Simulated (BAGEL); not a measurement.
**CH3ClGeO (SMILES C[O][Ge][Cl]): HF/STO-3G (density fitting with qzvpp-jkfit)**

What is the energy change on altering one bond length of CH3ClGeO at HF/STO-3G (density fitting with qzvpp-jkfit)? 

The calculation is run with BAGEL 1.2.2.

7 further runs of the same task are left out: 4 that didn't finish, 3 set aside as unsound or not needed. Runs told in other sessions of the task aren't counted.

## Step 1: Starting point

CH3ClGeO has 7 atoms, charge 0, and is taken as a singlet. SMILES: `C[O][Ge][Cl]`. The coordinates come from a PBE0-D4/def2-TZVP relaxation. This is one conformer, not always the lowest.

Bond lengths: C1–O2 1.410 Å, O2–Ge3 1.762 Å, Ge3–Cl4 2.215 Å, C1–H5 1.093 Å, C1–H6 1.093 Å, C1–H7 1.093 Å. Angles: C1–O2–Ge3 132.6°, O2–Ge3–Cl4 101.4°, O2–C1–H5 109.0°, O2–C1–H6 112.0°, O2–C1–H7 109.0°, H5–C1–H6 109.1°, H5–C1–H7 108.5°, H6–C1–H7 109.1°.

## Step 2: A single-point energy at HF/STO-3G (density fitting with qzvpp-jkfit)

job.json reads:

```json
{ "bagel": [

{
  "title": "molecule",
  "basis": "sto-3g",
  "df_basis": "qzvpp-jkfit",
  "angstrom": true,
  "geometry": [
    { "atom": "C", "xyz": [       0.468700,       0.718500,       0.017500 ] },
    { "atom": "O", "xyz": [       0.565100,      -0.523300,       0.678800 ] },
    { "atom": "Ge", "xyz": [      -0.402500,      -1.994100,       0.600000 ] },
    { "atom": "Cl", "xyz": [      -1.938300,      -1.427200,      -0.891800 ] },
    { "atom": "H", "xyz": [       0.355300,       1.510300,       0.762500 ] },
    { "atom": "H", "xyz": [      -0.378700,       0.750900,      -0.671800 ] },
    { "atom": "H", "xyz": [       1.391600,       0.896800,      -0.540700 ] }
  ]
},

{
  "title": "hf"
},

{
  "title": "print",
  "file": "orbitals.molden",
  "orbitals": true
}

]}
```

Run with:

```
BAGEL_NUM_THREADS=1 BAGEL job.json > job.out
```

Standard output:

```text
* using 1 threads per process

  ===============================================================
  ===============================================================

  *** Geometry ***

  { "atom" : "C", "xyz" : [      0.885715,      1.357768,      0.033070 ] },
  { "atom" : "O", "xyz" : [      1.067884,     -0.988894,      1.282746 ] },
  { "atom" : "Ge", "xyz" : [     -0.760615,     -3.768303,      1.133836 ] },
  { "atom" : "Cl", "xyz" : [     -3.662856,     -2.697017,     -1.685258 ] },
  { "atom" : "H", "xyz" : [      0.671420,      2.854053,      1.440916 ] },
  { "atom" : "H", "xyz" : [     -0.715639,      1.418995,     -1.269518 ] },
  { "atom" : "H", "xyz" : [      2.629743,      1.694706,     -1.021775 ] },

  Number of auxiliary basis functions:      600

  Since a DF basis is specified, we compute 2- and 3-index integrals:
    o Being stored without compression. Storage requirement is 0.008 GB

  Number of basis functions:       40
  Number of electrons      :       66

    * METHOD: MOLECULE                             0.26

  *** RHF ***

  === Nuclear Repulsion ===
   337.7652627443

      * DIIS with orbital gradients will be used.

  === RHF iteration (sto-3g) ===
      0      -2619.31354147          0.01083823           0.06
      1      -2619.37516091          0.00486085           0.05
      2      -2619.38527925          0.00095364           0.05
      3      -2619.38593027          0.00023284           0.05
      4      -2619.38599457          0.00006576           0.05
      5      -2619.38599984          0.00002148           0.05
      6      -2619.38600055          0.00000581           0.05
      7      -2619.38600060          0.00000198           0.05
      8      -2619.38600061          0.00000054           0.05
      9      -2619.38600061          0.00000021           0.05
     10      -2619.38600061          0.00000006           0.05
     11      -2619.38600061          0.00000002           0.05
     12      -2619.38600061          0.00000001           0.05
    * SCF iteration converged.

    * Permanent dipole moment:
           (   -0.727668,    -0.086958,    -0.539607) a.u.

    * METHOD: HF                                   0.79

    * METHOD: PRINT                                0.00

  ===============================================================
```

Wall time 1.2 s (1 thread of Arm Neoverse V2, shared host).

## Step 3: The distorted shape, same level

calc.json reads:

```json
{ "bagel": [

{
  "title": "molecule",
  "basis": "sto-3g",
  "df_basis": "qzvpp-jkfit",
  "angstrom": true,
  "geometry": [
    { "atom": "C", "xyz": [       1.485565,       0.679621,       0.844648 ] },
    { "atom": "O", "xyz": [       1.581965,      -0.562179,       1.505948 ] },
    { "atom": "Ge", "xyz": [       0.614365,      -2.032979,       1.427148 ] },
    { "atom": "Cl", "xyz": [      -0.921435,      -1.466079,      -0.064652 ] },
    { "atom": "H", "xyz": [       1.372165,       1.471421,       1.589648 ] },
    { "atom": "H", "xyz": [      -0.378700,       0.750900,      -0.671800 ] },
    { "atom": "H", "xyz": [       2.408465,       0.857921,       0.286448 ] }
  ]
},

{
  "title": "hf"
},

{
  "title": "print",
  "file": "orbitals.molden",
  "orbitals": true
}

]}
```

Run with:

```
BAGEL_NUM_THREADS=1 BAGEL calc.json > calc.out
```

Standard output:

```text
* using 1 threads per process

  ===============================================================
  ===============================================================

  *** Geometry ***

  { "atom" : "C", "xyz" : [      2.807311,      1.284298,      1.596153 ] },
  { "atom" : "O", "xyz" : [      2.989481,     -1.062364,      2.845829 ] },
  { "atom" : "Ge", "xyz" : [      1.160982,     -3.841774,      2.696919 ] },
  { "atom" : "Cl", "xyz" : [     -1.741260,     -2.770488,     -0.122175 ] },
  { "atom" : "H", "xyz" : [      2.593016,      2.780583,      3.003999 ] },
  { "atom" : "H", "xyz" : [     -0.715639,      1.418995,     -1.269518 ] },
  { "atom" : "H", "xyz" : [      4.551339,      1.621236,      0.541308 ] },

  Number of auxiliary basis functions:      600

  Since a DF basis is specified, we compute 2- and 3-index integrals:
    o Being stored without compression. Storage requirement is 0.008 GB

  Number of basis functions:       40
  Number of electrons      :       66

    * METHOD: MOLECULE                             0.26

  *** RHF ***

  === Nuclear Repulsion ===
   334.7671939982

      * DIIS with orbital gradients will be used.

  === RHF iteration (sto-3g) ===
      0      -2618.89829499          0.01512342           0.05
      1      -2618.97734296          0.01285156           0.05
      2      -2619.06999146          0.00198618           0.04
      3      -2619.07183009          0.00075118           0.05
      4      -2619.07219681          0.00014801           0.05
      5      -2619.07221834          0.00003058           0.05
      6      -2619.07221940          0.00000604           0.05
      7      -2619.07221944          0.00000152           0.04
      8      -2619.07221944          0.00000074           0.05
      9      -2619.07221944          0.00000033           0.05
     10      -2619.07221944          0.00000011           0.05
     11      -2619.07221944          0.00000004           0.04
     12      -2619.07221944          0.00000001           0.05
     13      -2619.07221944          0.00000000           0.05
    * SCF iteration converged.

    * Permanent dipole moment:
           (   -0.725021,     0.210500,    -0.677183) a.u.

    * METHOD: HF                                   0.79

    * METHOD: PRINT                                0.00

  ===============================================================
```

It took 1.2 s on 1 thread of Arm Neoverse V2, shared host.

## Step 4: What came out

At HF/STO-3G (density fitting with qzvpp-jkfit):

```
                                                         quantity           value
                                        first shape: total energy  -2619.38600 Eh
                                       first shape: dipole moment          2.31 D
                                         first shape: HOMO energy        -7.71 eV
                                         first shape: LUMO energy         4.36 eV
                                       first shape: HOMO–LUMO gap        12.07 eV
                                    distorted shape: total energy  -2619.07222 Eh
                                   distorted shape: dipole moment          2.58 D
                                     distorted shape: HOMO energy        -5.25 eV
                                     distorted shape: LUMO energy         3.69 eV
                                   distorted shape: HOMO–LUMO gap         8.94 eV
energy change with the C1–H6 bond stretched from 1.093 to 2.404 Å        8.538 eV
```

What this shows: One bond (distorted shape) is far stretched, which a spin-restricted single reference describes badly; a broken-symmetry solution may lie lower. With the C1–H6 bond stretched from 1.093 to 2.404 Å the energy rises by 8.54 eV (197 kcal/mol). The first shape isn't relaxed at this level, so the change isn't measured from a minimum. A restricted reference can't describe the breaking bond well at this length. The minimal basis adds a large error of its own.
